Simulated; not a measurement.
Task: the interaction energy of a dimer with the counterpoise correction of CH2I2, SMILES ICI, with the DFT code, driven from Python. Give the script and its output. Use (for the species named): PBE, def2-SVP basis, multiplicity 1, D3BJ dispersion.

```yaml
atoms:
  - { symbol: I, position_ang: [-0.5111, -1.0399, 1.6365] }
  - { symbol: C, position_ang: [-0.1773, 0.1120, -0.1413] }
  - { symbol: I, position_ang: [1.8789, -0.0128, -0.5166] }
  - { symbol: H, position_ang: [-0.4050, 1.1689, -0.0180] }
  - { symbol: H, position_ang: [-0.7356, -0.3018, -1.0019] }
```

`ch2i2_dimer.py`:
```python
"""Binding of a CH2I2 dimer at a trial geometry."""

import dft as az

FIRST = [
    ("I", (-0.5211, -1.0252, 1.6448)),
    ("C", (-0.1873, 0.1267, -0.133)),
    ("I", (1.8689, 0.0019, -0.5083)),
    ("H", (-0.415, 1.1836, -0.0097)),
    ("H", (-0.7456, -0.2871, -0.9936)),
]
SECOND = [
    ("I", (-1.3596, -4.0502, 1.1602)),
    ("C", (-2.6616, -4.3399, -0.519)),
    ("I", (-4.515, -4.8813, 0.291)),
    ("H", (-2.3551, -5.1607, -1.1643)),
    ("H", (-2.7735, -3.4108, -1.1088)),
]

def energy(atoms, ghosts=()):
    molecule = az.Crystal.molecule()
    for symbol, xyz in atoms:
        molecule = molecule.atom(symbol, xyz)
    calc = (
        molecule.calculation()
        .basis(gaussian="def2-SVP")
        .functional("PBE", dispersion="d3bj")  # level of theory
    )
    deck = calc.input()
    if ghosts:
        deck = deck.set(az.key.basis.gaussian.ghost_atoms, [{"symbol": s, "position_ang": list(xyz)} for s, xyz in ghosts])
    return az.Session.from_dict(deck).plan().execute().report["free_energy_ev"]


def main() -> None:
    # ghost atoms carry the functions of the partner
    both = energy(FIRST + SECOND)
    alone = energy(FIRST) + energy(SECOND)
    ghosted = energy(FIRST, SECOND) + energy(SECOND, FIRST)
    print(f"dimer {both:.6f} eV")
    print(f"interaction, uncorrected   {23.060548 * (both - alone):8.3f} kcal/mol")
    print(f"interaction, counterpoise  {23.060548 * (both - ghosted):8.3f} kcal/mol")
    print(f"basis-set superposition    {23.060548 * (alone - ghosted):8.3f} kcal/mol")


if __name__ == "__main__":
    main()
```

`python ch2i2_dimer.py` gives:
```text
dimer -34535.302043 eV
interaction, uncorrected     15.207 kcal/mol
interaction, counterpoise    15.680 kcal/mol
basis-set superposition       0.473 kcal/mol
```

Uncorrected it is 15.207 kcal/mol, with the counterpoise correction 15.680 kcal/mol; the difference, 0.47 kcal/mol, is the superposition error. In this basis both values are repulsive.

What to keep in mind:
- These settings explore the input space; basis and method may be short of convergence.
- The dimer is a generated trial pose of unrelaxed monomers, not a minimum, so the figure is no binding energy, and the basis set is small.
- def2 sets replace the cores of elements past krypton by effective core potentials.
- Hardware and time: 19 s on 1 thread of Arm Neoverse V2 (shared host), peak memory 0.28 GiB.

(Lines on the test bed's own set-up are left out of the output.)
